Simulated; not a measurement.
**IrS: a trial structure relaxed**

Aim: relax IrS from this start, CuAu (L1_0) type (P4/mmm, No. 123), and see where it ends.

Program: an electronic-structure code. Level of theory: DFT PBE, scalar-relativistic, plane waves, PAW. These are calculated values, not measurements.

### 1 Starting point

It takes space group P4/mmm (No. 123, tetragonal). Conventional cell: a = 3.019 Å, b = 3.019 Å, c = 3.957 Å, α = 90.00°, β = 90.00°, γ = 90.00°. Around Ir (site symmetry 4/mmm) lie 8 S at 2.91 Å and 4 Ir at 3.02 Å. S (site symmetry 4/mmm) has 8 Ir at 2.91 Å as nearest neighbours.

Structure file:

```
Ir S
1.0
     3.01898    0.00000    0.00000
     0.00000    3.01898    0.00000
     0.00000    0.00000    3.95702
Ir S
1 1
Direct
  0.50000 0.50000 0.50000
  0.00000 0.00000 0.00000
```

This is candidate A: CuAu (L1_0) type (P4/mmm, No. 123).

### 2 A first look at the start (candidate A)

input.yaml reads:

```yaml
crystal:
  lattice:
    - [3.0189833613, 0.0, 0.0]
    - [0.0, 3.0189833613, 0.0]
    - [0.0, 0.0, 3.95702462]
  atoms:
    - { symbol: Ir, position: [0.5, 0.5, 0.5], spin: 1.0 }
    - { symbol: S, position: [0.0, 0.0, 0.0] }
basis:
  ecutwfc: 420
kpoints:
  mp_grid: { grid: [6, 6, 4] }
hamiltonian:
  xc: pbe
scf:
  occupations: { method: gaussian, width: 0.1 }
  lower_state_search: "off"
output:
  forces: true
  stress: true
  eigenvalues: true
  populations: true
magnetization:
  spin_polarized: true
```

On the command line:

```sh
$ dft run input.yaml --threads 1 --pin off --max-ram 2560MiB --backend cpu --events-out ev --progress --plain --runs-dir out
```

What it wrote (excerpt; [...] marks lines left out):

```text
Warning: RAYON_NUM_THREADS=1 ignored (pool sized by the plan → 1); use --threads N
[...]
Pseudopotentials: kind: paw
Pseudopotential: Ir, paw, valence charge 17, recommended cutoff 420 eV (normal), Ir.paw
Pseudopotential: S, paw, valence charge 6, recommended cutoff 420 eV (normal), S.paw
Functional definition: PBE
[...]
Crystal: 2 atoms, lattice volume = 36.065 Å³
Basis set: ecut = 420 eV, 693 PW (Γ), exchange–correlation on 48×48×54 points (8 copies of the dense FFT grid, shifted against one another)
Bands: 16, of which v1, the nominal top of the filled ones, is band 12 counted from 1 (11 counted from 0)
Symmetry: 16 space group operations
Space group: P4/mmm (ITA 123), of the structure as read, at distance tolerance 3.3e-5 Å
Magnetic group: BNS 123.339 (UNI 999), of the structure as read, at distance tolerance 3.3e-5 Å
k-points: 30 of 144
[...]
WARN: the starting moments were not kept: the SCF closed with an absolute magnetisation of 5.2e-6 μB, where they sum to 1 μB in size (1 site). That is at most 0.1 of that sum. Measured as dr2_m measures the in/out step, that magnetisation stands 4.0e-12 eV from none, at or under the [...]
Free energy (F): -12835.173276 eV
[...]
E sigma→0 (E₀):  -12835.169103 eV
Entropy (-TS):   -0.008346 eV (-4.173 meV/atom)
Fermi energy:    13.135075 eV
[...]
--- Forces (eV/Å), atoms counted from 1 ---
  atom   1  Ir     0.00000000    -0.00000000     0.00000000
  atom   2  S     -0.00000000    -0.00000000     0.00000000
[...]
--- Stress (GPa, compression-positive) ---
      -21.085965       0.000000       0.000000
        0.000000     -21.085965       0.000000
        0.000000       0.000000     -34.512272
  P = ⅓ Tr σ = -25.5614 GPa (-255.614 kbar)
--- Band table (eV; the first three rows and the last of 60) ---
  k-point 0 ↑: bands = ["-78.4487", "-35.2952", "-35.2640", "-35.2640", "-1.5174", "9.1859", "9.4025", "9.6340", "12.3478", "12.3478", "12.6678", "12.6678", "13.1015", "13.1564", "21.4337", "22.1042"]
[...]
--- Löwdin populations: 2 sites ---
  site symbol       q [e]    m [muB]
     0     Ir     16.6759    -0.0000
     1      S      6.1322    -0.0000
  spilling = 0.008343 (of n_electrons = 23.000000)
```

It took 4.3 s on 1 thread of Arm Neoverse V2, shared host; peak memory 0.28 GiB.

Per atom:

```
atom  Löwdin electrons
 Ir1             16.68
  S2              6.13
```

The Löwdin counts miss 0.19 of the 23 electrons, which the atomic orbitals do not span, so they are no charges.

From the probe: pressure -25.6 GPa, largest force 0.00 eV/Å, gap on this mesh none (metal). Stress or forces are large, so a loose relaxation on a coarse mesh comes first.

[end of part 1 of 3]
